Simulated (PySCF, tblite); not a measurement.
# C₆H₁₁As: geometry, infrared bands and NMR shifts

Wanted: the infrared bands and NMR shifts of C₆H₁₁As (`C#CC[As](C)CC`), by calculation.

The runs use tblite 0.8.0 and PySCF 2.14.0, with density-fitted response routines of our own; the level of theory stands in each step. All values are computed, except where a source is named. Atoms are numbered from 0 throughout.

## 1. The starting structure

18 atoms, charge 0, multiplicity 1; geometry from: force field or distance geometry start.

Bonds of the start (Å): C0–C1 1.22, C1–C2 1.45, C2–As3 1.99, As3–C4 1.98, As3–C5 1.99, C5–C6 1.52, C0–H7 1.05, C2–H8 1.11, C2–H9 1.11, C4–H10 1.10, C4–H11 1.11, C4–H12 1.11, C5–H13 1.12, C5–H14 1.12, C6–H15 1.11, C6–H16 1.11, C6–H17 1.11.

## 2. Relaxing the molecule with GFN2-xTB

Job settings and geometry (Å):

```
{"job": {"kind": "relax", "xc": "GFN2-xTB", "basis": "xTB"}, "charge": 0, "multiplicity": 1}
C      3.485200    -0.956900     0.490600
C      2.594900    -0.127100     0.570500
C      1.543200     0.862100     0.692100
As     0.166400     0.535800    -0.706200
C     -1.071200     1.887600     0.031500
C     -0.668200    -0.978200     0.284600
C     -1.909800    -1.458000    -0.440600
H      4.252400    -1.671500     0.417600
H      1.089500     0.811300     1.703200
H      1.961400     1.875000     0.539500
H     -1.204700     1.760300     1.116600
H     -0.661400     2.896300    -0.174900
H     -2.060200     1.797400    -0.466800
H      0.072800    -1.811400     0.343000
H     -0.930400    -0.659300     1.322400
H     -2.671500    -0.650600    -0.466100
H     -2.342600    -2.324700     0.108300
H     -1.654300    -1.781600    -1.470000
```

On the command line:

```sh
OMP_NUM_THREADS=1 python probes_run.py task.json out
```

This one command runs all jobs of the session in turn.

What it wrote:

```text
step      E/eV     max force
  0    -563.99451    2.205
  1    -563.95372    5.753
  2    -564.08550    0.344
  3    -564.09637    0.236
  4    -564.10372    0.143
  5    -564.10559    0.120
  6    -564.10966    0.126
  7    -564.11122    0.111
  8    -564.11256    0.083
  9    -564.11335    0.095
 10    -564.11417    0.101
 11    -564.11490    0.071
 12    -564.11558    0.063
 13    -564.11614    0.055
 14    -564.11669    0.080
 15    -564.11729    0.081
 16    -564.11787    0.065
 17    -564.11830    0.051
 18    -564.11856    0.057
 19    -564.11874    0.052
 20    -564.11889    0.035
 21    -564.11900    0.023
 22    -564.11906    0.023
 23    -564.11910    0.025
 24    -564.11915    0.026
 25    -564.11921    0.029
 26    -564.11926    0.030
 27    -564.11932    0.027
 28    -564.11938    0.025
 29    -564.11945    0.027
 30    -564.11952    0.022
 31    -564.11958    0.020
 32    -564.11965    0.022
 33    -564.11972    0.026
 34    -564.11979    0.032
 35    -564.11987    0.026
 36    -564.11993    0.016
 37    -564.11998    0.017
 38    -564.12002    0.015
 39    -564.12005    0.017
 40    -564.12008    0.014
 41    -564.12013    0.019
 42    -564.12018    0.021
 43    -564.12023    0.020
 44    -564.12027    0.019
 45    -564.12033    0.016
 46    -564.12038    0.022
 47    -564.12043    0.017
 48    -564.12047    0.014
 49    -564.12049    0.011
 50    -564.12051    0.015
 51    -564.12054    0.015
 52    -564.12056    0.014
 53    -564.12059    0.013
 54    -564.12062    0.016
 55    -564.12067    0.023
 56    -564.12074    0.023
 57    -564.12083    0.025
 58    -564.12092    0.023
 59    -564.12101    0.028
 60    -564.12110    0.028
 61    -564.12119    0.023
 62    -564.12130    0.031
 63    -564.12142    0.030
 64    -564.12153    0.033
 65    -564.12160    0.024
 66    -564.12164    0.016
 67    -564.12168    0.016
 68    -564.12171    0.016
 69    -564.12174    0.016
 70    -564.12177    0.014
 71    -564.12182    0.024
 72    -564.12188    0.030
 73    -564.12196    0.028
 74    -564.12203    0.023
 75    -564.12207    0.014
 76    -564.12210    0.009
```

Hardware: 1 thread of Arm Neoverse N1, shared host.

The steps of the relaxation: (not every step is listed) (the energy doesn't fall at every step)

```tsv
step	energy from step 0 (eV)	largest force (eV/Å)
0	0.0000	2.2047
1	0.0408	5.7534
2	-0.0910	0.3445
3	-0.1019	0.2356
4	-0.1092	0.1429
5	-0.1111	0.1199
6	-0.1151	0.1257
7	-0.1167	0.1112
8	-0.1181	0.0828
14	-0.1222	0.0803
20	-0.1244	0.0347
26	-0.1248	0.0296
32	-0.1251	0.0218
38	-0.1255	0.0149
44	-0.1258	0.0190
50	-0.1260	0.0152
56	-0.1262	0.0228
62	-0.1268	0.0313
68	-0.1272	0.0158
71	-0.1273	0.0236
72	-0.1274	0.0300
73	-0.1274	0.0284
74	-0.1275	0.0232
75	-0.1276	0.0140
76	-0.1276	0.0091
```

Distances of close pairs at the start and the end, largest changes first:

```tsv
bond	before (Å)	after (Å)	change (Å)
C6–H16	1.113	1.090	-0.024
C5–H13	1.117	1.094	-0.023
C5–H14	1.117	1.094	-0.023
C4–H12	1.111	1.089	-0.022
C0–C1	1.220	1.198	-0.022
C6–H15	1.110	1.090	-0.020
C6–H17	1.109	1.090	-0.019
C4–H11	1.108	1.090	-0.018
```

The end geometry stands in the next job.

## 3. Vibrational analysis with GFN2-xTB

Job settings and geometry (Å):

```
{"job": {"kind": "ir", "xc": "GFN2-xTB", "basis": "xTB"}, "charge": 0, "multiplicity": 1}
C      3.384736    -1.017748     0.557090
C      2.576701    -0.133878     0.593863
C      1.585195     0.909230     0.637990
As     0.122517     0.591888    -0.692655
C     -1.105636     1.945608     0.066338
C     -0.631840    -0.991683     0.242285
C     -1.890439    -1.521707    -0.432209
H      4.104980    -1.780114     0.532991
H      1.147535     0.958664     1.640312
H      2.058201     1.871575     0.416207
H     -1.264962     1.781352     1.131646
H     -0.695153     2.944940    -0.077774
H     -2.068663     1.905943    -0.440125
H      0.136908    -1.769414     0.252329
H     -0.844762    -0.729035     1.283051
H     -2.677192    -0.767463    -0.421397
H     -2.262771    -2.410917     0.076262
H     -1.684114    -1.780922    -1.470980
```

What it wrote:

```text
mode    cm-1     km/mol
  1      42.1      0.32
  2      52.6      0.25
  3     101.7      0.06
  4     138.3      0.03
  5     150.8      0.02
  6     188.5      0.02
  7     201.0      0.60
  8     258.2      1.00
  9     268.1      0.95
 10     289.4      0.44
 11     350.9      6.26
 12     547.5     42.89
 13     553.1     45.73
 14     566.4     55.48
 15     633.2     31.61
 16     658.3      3.34
 17     723.2      8.79
 18     754.8     10.51
 19     798.2     41.28
 20     815.3     46.45
 21     974.7     10.35
 22    1003.3     14.38
 23    1007.2      1.85
 24    1068.8      0.94
 25    1100.9      2.31
 26    1156.4      7.40
 27    1231.4      2.67
 28    1250.3      7.13
 29    1310.3      0.63
 30    1408.3      1.03
 31    1409.7      1.00
 32    1453.9      0.37
 33    1462.1      0.85
 34    1470.1      3.17
 35    1497.2      1.77
 36    1501.9      2.92
 37    2279.8     38.00
 38    2901.8     25.80
 39    2916.0     38.63
 40    2917.0     48.11
 41    2942.5     33.12
 42    2975.4     27.28
 43    2983.7     40.67
 44    2995.3     35.83
 45    2996.9     39.70
 46    3000.2     55.97
 47    3007.8     35.63
 48    3393.4      3.88
```

The strongest bands and the atoms that carry them (share of the mass-weighted mode):

```tsv
cm⁻¹	km/mol	atoms
548	42.9	C2 40 %, H7 17 %, C5 13 %
553	45.7	C5 49 %, As3 12 %
566	55.5	C4 67 %, As3 17 %
798	41.3	H12 41 %, H11 25 %, C4 16 %
815	46.5	H10 43 %, H11 20 %, C4 14 %
2917	48.1	H14 81 %
2984	40.7	H11 85 %
3000	56.0	H12 51 %, H16 24 %, H15 15 %
```

## 4. NMR shieldings: PBE0/pcSseg-1

Settings changed since step 3:

```diff
@@ -1,2 +1,2 @@
-{"job": {"kind": "ir", "xc": "GFN2-xTB", "basis": "xTB"}, "charge": 0, "multiplicity": 1}
+{"job": {"kind": "nmr", "xc": "PBE0", "basis": "pcSseg-1"}, "charge": 0, "multiplicity": 1}
 C      3.384736    -1.017748     0.557090
```

Level: GIAO PBE0/pcSseg-1 NMR shielding, non-relativistic, gas phase.

What it wrote:

```text
coarse grid: 65608 points
cycle   1  E = -2470.1580363209  dE = -2.915e-01  |g| = 8.311e-01  |ddm| = 4.045e+00
cycle   2  E = -2470.1458989150  dE =  1.214e-02  |g| = 7.425e-01  |ddm| = 1.130e+00
cycle   3  E = -2470.2306309425  dE = -8.473e-02  |g| = 1.331e-01  |ddm| = 6.783e-01
cycle   4  E = -2470.2339547022  dE = -3.324e-03  |g| = 5.777e-02  |ddm| = 1.931e-01
cycle   5  E = -2470.2347401161  dE = -7.854e-04  |g| = 2.034e-02  |ddm| = 5.610e-02
cycle   6  E = -2470.2348422830  dE = -1.022e-04  |g| = 3.587e-03  |ddm| = 1.871e-02
cycle   7  E = -2470.2348453635  dE = -3.080e-06  |g| = 1.121e-03  |ddm| = 4.097e-03
final grid: 139416 points
cycle   8  E = -2470.2348904495  dE =  9.945e-08  |g| = 1.526e-03  |ddm| = 4.482e-03
cycle   9  E = -2470.2348898077  dE =  6.418e-07  |g| = 2.271e-03  |ddm| = 3.948e-03
cycle  10  E = -2470.2348910034  dE = -1.196e-06  |g| = 3.766e-04  |ddm| = 2.152e-03
cycle  11  E = -2470.2348910388  dE = -3.542e-08  |g| = 5.817e-05  |ddm| = 3.196e-04
cycle  12  E = -2470.2348910396  dE = -7.858e-10  |g| = 1.166e-05  |ddm| = 6.687e-05
converged SCF energy = -2470.2348910396

GIAO shielding tensors (ppm)
atom      isotropic    diamagn.    paramagn.     s11        s22        s33       span
  0 C      111.570     257.935    -146.365     38.982     42.906    252.823    213.842
  1 C      100.534     259.040    -158.505     -1.766      7.488    295.881    297.647
  2 C      165.831     252.382     -86.551    149.043    166.452    181.997     32.954
  3 As    1393.972    2874.919   -1480.947   1315.816   1377.432   1488.666    172.850
  4 C      172.367     249.944     -77.577    157.561    166.357    193.181     35.620
  5 C      156.507     250.295     -93.788    139.406    153.927    176.189     36.783
  6 C      173.937     246.052     -72.115    162.709    171.375    187.727     25.019
  7 H       30.296      34.390      -4.094     24.737     25.130     41.021     16.283
  8 H       29.659      30.789      -1.129     24.494     29.666     34.818     10.324
  9 H       29.327      28.145       1.182     23.073     28.537     36.371     13.297
 10 H       31.109      31.508      -0.398     26.617     28.717     37.994     11.377
 11 H       30.696      29.927       0.769     25.577     27.562     38.950     13.374
 12 H       30.567      30.373       0.194     25.347     27.725     38.629     13.282
 13 H       29.502      32.711      -3.210     23.125     30.156     35.224     12.099
 14 H       30.513      33.188      -2.675     25.838     30.079     35.622      9.784
 15 H       30.632      30.216       0.415     24.931     30.391     36.574     11.643
 16 H       30.150      28.095       2.055     24.885     27.035     38.530     13.645
 17 H       30.503      29.724       0.779     25.562     28.809     37.137     11.575
```

It took 58 s on 1 thread of Arm Neoverse N1, shared host; peak memory 1 GiB.

Shifts follow as δ = σ(reference) − σ, with reference shieldings (ppm) from runs at the same level and on the same kind of geometry: ¹H TMS 31.72, ¹³C TMS 186.9, ⁷⁵As AsH3 1989. The references are single molecules in the gas phase. Shifts against hydride references such as AlH4− lie on their own scale. Atoms listed in one row are averaged.

```tsv
atoms	environment	σ (ppm)	δ (ppm)
C1	alkyne carbon	100.5	86.4
C0	terminal alkyne carbon	111.6	75.4
C5	sp3 CH2 bonded to As	156.5	30.4
C2	propargylic sp3 CH2 bonded to As	165.8	21.1
C4	methyl carbon bonded to As	172.4	14.6
C6	methyl carbon	173.9	13.0
H8, H9	hydrogen on a propargylic sp3 CH2 bonded to As	29.49	2.22
H13, H14	hydrogen on an sp3 CH2 bonded to As	30.01	1.71
H7	hydrogen on a terminal alkyne carbon	30.30	1.42
H15, H16, H17	hydrogen on a methyl carbon	30.43	1.29
H10, H11, H12	hydrogen on a methyl carbon bonded to As	30.79	0.93
As3	arsenic bonded to 3 C	1394	595
```

The run also stored atomic charges by several schemes (e):

```tsv
atoms	Mulliken	IAO	Hirshfeld	ESP fit
C0	-0.38	-0.27	-0.13	-0.35
C1	0.21	-0.02	-0.05	-0.18
C2	-0.32	-0.45	-0.11	0.08
As3	0.15	0.52	0.23	-0.15
C4	-0.42	-0.62	-0.18	-0.32
C5	-0.40	-0.43	-0.12	0.23
C6	-0.26	-0.41	-0.12	-0.35
```

Mayer bond orders: C0–C1 2.51, C1–C2 1.08, C2–As3 0.96, As3–C4 1.02, As3–C5 0.99, C5–C6 1.04.

## 5. Outcome

| quantity | value |
| --- | --- |
| strongest single infrared mode (GFN2-xTB) | 3000 cm⁻¹, 56 km/mol |
| zero-point energy (GFN2-xTB) | 91.1 kcal/mol |
| ¹³C shifts against TMS (PBE0/pcSseg-1) | 86.4, 75.4, 30.4, 21.1, 14.6, 13.0 ppm |
| ¹H shifts against TMS (PBE0/pcSseg-1, means over atoms taken as alike) | 2.22, 1.71, 1.42, 1.29, 0.93 ppm |
| ⁷⁵As shifts against AsH3 (PBE0/pcSseg-1) | 595 ppm |

In words: Relaxing lowered the energy by 0.128 eV in 76 steps; the close pair that moved most is C6–H16, from 1.113 to 1.090 Å. No mode is imaginary among the 48: a minimum at this level. GFN2-xTB is a fitted tight-binding method: band positions and strengths are rough. Its intensities can rank the bands wrongly. At PBE0/pcSseg-1: The widest tensor belongs to C1: span 298 ppm, with a paramagnetic part of -159 ppm. Spin-orbit coupling is left out, which matters for shieldings and couplings at and beside the heavy atoms.
